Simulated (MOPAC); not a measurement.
# CH5Cl2NSi (SMILES N[SiH](Cl)CCl) at PM6-D3

What is the vertical ionisation energy of CH5Cl2NSi at PM6-D3? 

The results are computed with MOPAC 23.2.5.

12 further runs of the same task are left out: 12 set aside as unsound or not needed.

## Step 1: The system as given

CH5Cl2NSi has 10 atoms, charge 0, and is taken as a singlet. SMILES: `N[SiH](Cl)CCl`. Geometry: optimised at PM6-D3. This is one conformer, not always the lowest.

Bond lengths: N1–Si2 1.703 Å, Si2–Cl3 2.020 Å, Si2–C4 1.869 Å, C4–Cl5 1.795 Å, N1–H6 1.014 Å, N1–H7 1.011 Å, Si2–H8 1.450 Å, C4–H9 1.113 Å, C4–H10 1.114 Å. Some angles: N1–Si2–Cl3 114.7°, N1–Si2–C4 109.6°, Cl3–Si2–C4 108.0°, Si2–C4–Cl5 111.2°, N1–Si2–H8 108.3°, Cl3–Si2–H8 106.4°, C4–Si2–H8 109.6°, Si2–N1–H6 124.0°, Si2–N1–H7 125.7°, Si2–C4–H9 112.0°.

## Step 2: The harmonic vibrations at PM6-D3

The input, ch5cl2nsi.mop:

```
PM6-D3 FORCE THERMO(298,398,100) AUX(PRECISION=6) T=10M THREADS=1


N     -1.198984 +1     0.730226 +1     0.773816 +1
Si    -0.469762 +1    -0.071025 +1    -0.539991 +1
Cl    -0.324721 +1     1.031524 +1    -2.226526 +1
C      1.249557 +1    -0.624921 +1    -0.060853 +1
Cl     2.067313 +1     0.605640 +1     0.958031 +1
H     -0.686157 +1     1.255814 +1     1.473227 +1
H     -2.193114 +1     0.849130 +1     0.915101 +1
H     -1.278694 +1    -1.226724 +1    -0.874368 +1
H      1.889017 +1    -0.815745 +1    -0.951781 +1
H      1.205458 +1    -1.577229 +1     0.516434 +1
```

Started as:

```sh
$ mopac ch5cl2nsi.mop
```

ch5cl2nsi.out:

```text
MOPAC v23.2.5
PM6-D3 CALCULATION RESULTS
[...]
           Empirical Formula: C H5 N Si Cl2  =    10 atoms
      MOLECULAR POINT GROUP   :   C1
[...]
 DIPOLE           X         Y         Z       TOTAL
 POINT-CHG.    -0.633    -1.476    -2.622     3.075
 HYBRID        -0.652     0.284     1.258     1.445
 SUM           -1.286    -1.192    -1.365     2.222
          GRADIENT NORM =   0.00832
[...]
          ZERO POINT ENERGY      36.574 KCAL/MOL
[...]
 FREQUENCY            44.89         C  4 -- Cl 5         +21.7% (747.8%)      0.5%
[...]
 FREQUENCY           124.63         N  1 -- Si 2         +24.8% (336.0%)      0.0%
[...]
 FREQUENCY          2629.81         C  4 -- H 10         +51.9% ( 74.2%)     97.9%
[...]
 FREQUENCY          2686.96         C  4 -- H  9         +52.6% ( 71.4%)     97.2%
[...]
 FREQUENCY          2781.04         N  1 -- H  6         +65.1% ( 82.4%)     99.0%
[...]
 FREQUENCY          2823.58         N  1 -- H  7         +66.3% ( 80.3%)     98.8%
[...]
   TEMP. (K)   PARTITION FUNCTION   H.O.F.    ENTHALPY  HEAT CAPACITY ENTROPY
                                   KCAL/MOL   CAL/MOLE    CAL/K/MOL  CAL/K/MOL
 298.00  VIB.     0.8970D+02                  2975.8979    19.2553    18.9217
         ROT.     0.3463D+06                   888.2803     2.9808    28.3275
         INT.     0.3106D+08                  3864.1782    22.2361    47.2492
         TRA.     0.1434D+28                  1480.4672     4.9680    40.4989
         TOT.                      -76.520    5344.6453    27.2041    87.7482
 298.00  VIB.     0.8970D+02                  2975.8979    19.2553    18.9217
         ROT.     0.3463D+06                   888.2803     2.9808    28.3275
[...]
           FORCE CONSTANT IN CARTESIAN COORDINATES (Millidynes/A)
    ATOM   CHEMICAL       X               Y               Z
   NUMBER   SYMBOL  FORCE CONSTANT  FORCE CONSTANT  FORCE CONSTANT
      1       N        8.187410        0.985699        5.847103
      2      Si        7.302778        4.216085        5.026885
      3      Cl        0.586135        2.132537        0.181350
      4       C        4.939892        5.144613        4.778627
      5      Cl        1.400884        0.402307        2.430693
      6       H        1.952800        0.149569        3.222648
      7       H        2.023988        0.176928        3.084503
      8       H        0.592097        0.860624        1.958386
      9       H        3.613432        0.672353        0.770694
     10       H        0.536274        3.846770        0.646856
[...]
 * JOB ENDED NORMALLY *
[...]
```

It took 0.67 s on 1 thread of Arm Neoverse N1, shared host.

## Step 3: The doublet cation: the energy at PM6-D3

The input, input.mop:

```
PM6-D3 CHARGE=1 UHF DOUBLET DISP 1SCF AUX(PRECISION=6) T=10M THREADS=1
CH5Cl2NSi

N -1.198984 1 0.730226 1 0.773816 1
Si -0.469762 1 -0.071025 1 -0.539991 1
Cl -0.324721 1 1.031524 1 -2.226526 1
C 1.249557 1 -0.624921 1 -0.060853 1
Cl 2.067313 1 0.605640 1 0.958031 1
H -0.686157 1 1.255814 1 1.473227 1
H -2.193114 1 0.849130 1 0.915101 1
H -1.278694 1 -1.226724 1 -0.874368 1
H 1.889017 1 -0.815745 1 -0.951781 1
H 1.205458 1 -1.577229 1 0.516434 1
```

Started as:

```sh
$ mopac input.mop
```

input.out:

```text
MOPAC v23.2.5
PM6-D3 CALCULATION RESULTS
[...]
           Empirical Formula: C H5 N Si Cl2  =    10 atoms
      MOLECULAR POINT GROUP   :   C1
[...]
     SCF FIELD WAS ACHIEVED
[...]
                              SUM =        146.66402 KCAL/MOL = FINAL HEAT OF FORMATION
          TOTAL ENERGY            =       -944.97067 EV
          ELECTRONIC ENERGY       =      -3027.16944 EV
          CORE-CORE REPULSION     =       2082.19878 EV
          COSMO AREA              =        140.15 SQUARE ANGSTROMS
          COSMO VOLUME            =        135.70 CUBIC ANGSTROMS
          IONIZATION POTENTIAL    =         14.645785 EV
          ALPHA SOMO LUMO (EV)    =        -14.652 -5.816
          BETA  SOMO LUMO (EV)    =        -14.646 -9.378
          NO. OF ALPHA ELECTRONS  =         16
          NO. OF BETA  ELECTRONS  =         15
          MOLECULAR WEIGHT        =        130.0487         POINT GROUP:  C1
[...]
                             CARTESIAN COORDINATES
   1    N       -1.198984000     0.730226000     0.773816000
   2   Si       -0.469762000    -0.071025000    -0.539991000
   3   Cl       -0.324721000     1.031524000    -2.226526000
   4    C        1.249557000    -0.624921000    -0.060853000
   5   Cl        2.067313000     0.605640000     0.958031000
   6    H       -0.686157000     1.255814000     1.473227000
   7    H       -2.193114000     0.849130000     0.915101000
   8    H       -1.278694000    -1.226724000    -0.874368000
   9    H        1.889017000    -0.815745000    -0.951781000
  10    H        1.205458000    -1.577229000     0.516434000
           Empirical Formula: C H5 N Si Cl2  =    10 atoms
[...]
              NET ATOMIC CHARGES AND DIPOLE CONTRIBUTIONS
  ATOM NO.   TYPE          CHARGE      No. of ELECS.   s-Pop       p-Pop       d-Pop
    1          N          -0.595131        5.5951     1.48028     4.11485
    2         Si           0.613457        3.3865     1.05400     1.37701     0.95553
    3         Cl          -0.088575        7.0886     1.99334     5.09268     0.00256
    4          C          -0.447957        4.4480     1.17669     3.27127
    5         Cl           0.418042        6.5820     1.99002     4.58434     0.00760
    6          H           0.248829        0.7512     0.75117
    7          H           0.288665        0.7113     0.71133
    8          H           0.057866        0.9421     0.94213
    9          H           0.250871        0.7491     0.74913
   10          H           0.253933        0.7461     0.74607
 DIPOLE           X         Y         Z       TOTAL
 POINT-CHG.     1.485    -2.858     3.276     4.594
 HYBRID         1.063     0.780     0.882     1.586
 SUM            2.548    -2.078     4.158     5.301
[...]
                    (S**2)  =    0.753222
[...]
 * JOB ENDED NORMALLY *
[...]
```

Wall time 0.06 s (1 thread of Arm Neoverse N1, shared host).

## Step 4: Outcome

At PM6-D3:

| quantity | value |
| --- | --- |
| run 2, PM6-D3: heat of formation | -76.5 kcal/mol |
| run 2, PM6-D3: lowest harmonic wavenumber | 45 cm⁻¹ |
| run 2, PM6-D3: highest harmonic wavenumber | 2824 cm⁻¹ |
| run 2, PM6-D3: zero-point energy | 153.0 kJ/mol |
| doublet cation: total energy | -34.72703 Eh |
| doublet cation: HOMO energy (over α and β) | -14.65 eV |
| doublet cation: LUMO energy (over α and β) | -9.38 eV |
| doublet cation: dispersion energy | -11.27 kJ/mol |
| doublet cation: heat of formation | 146.7 kcal/mol |
| doublet cation: ⟨S²⟩ | 0.753 |
| vertical ionisation energy (to the doublet cation) | 9.678 eV |

Removing an electron at fixed nuclei costs 9.68 eV (223 kcal/mol). All 24 modes (run 2, PM6-D3) are real, so the shape is a minimum at this level.
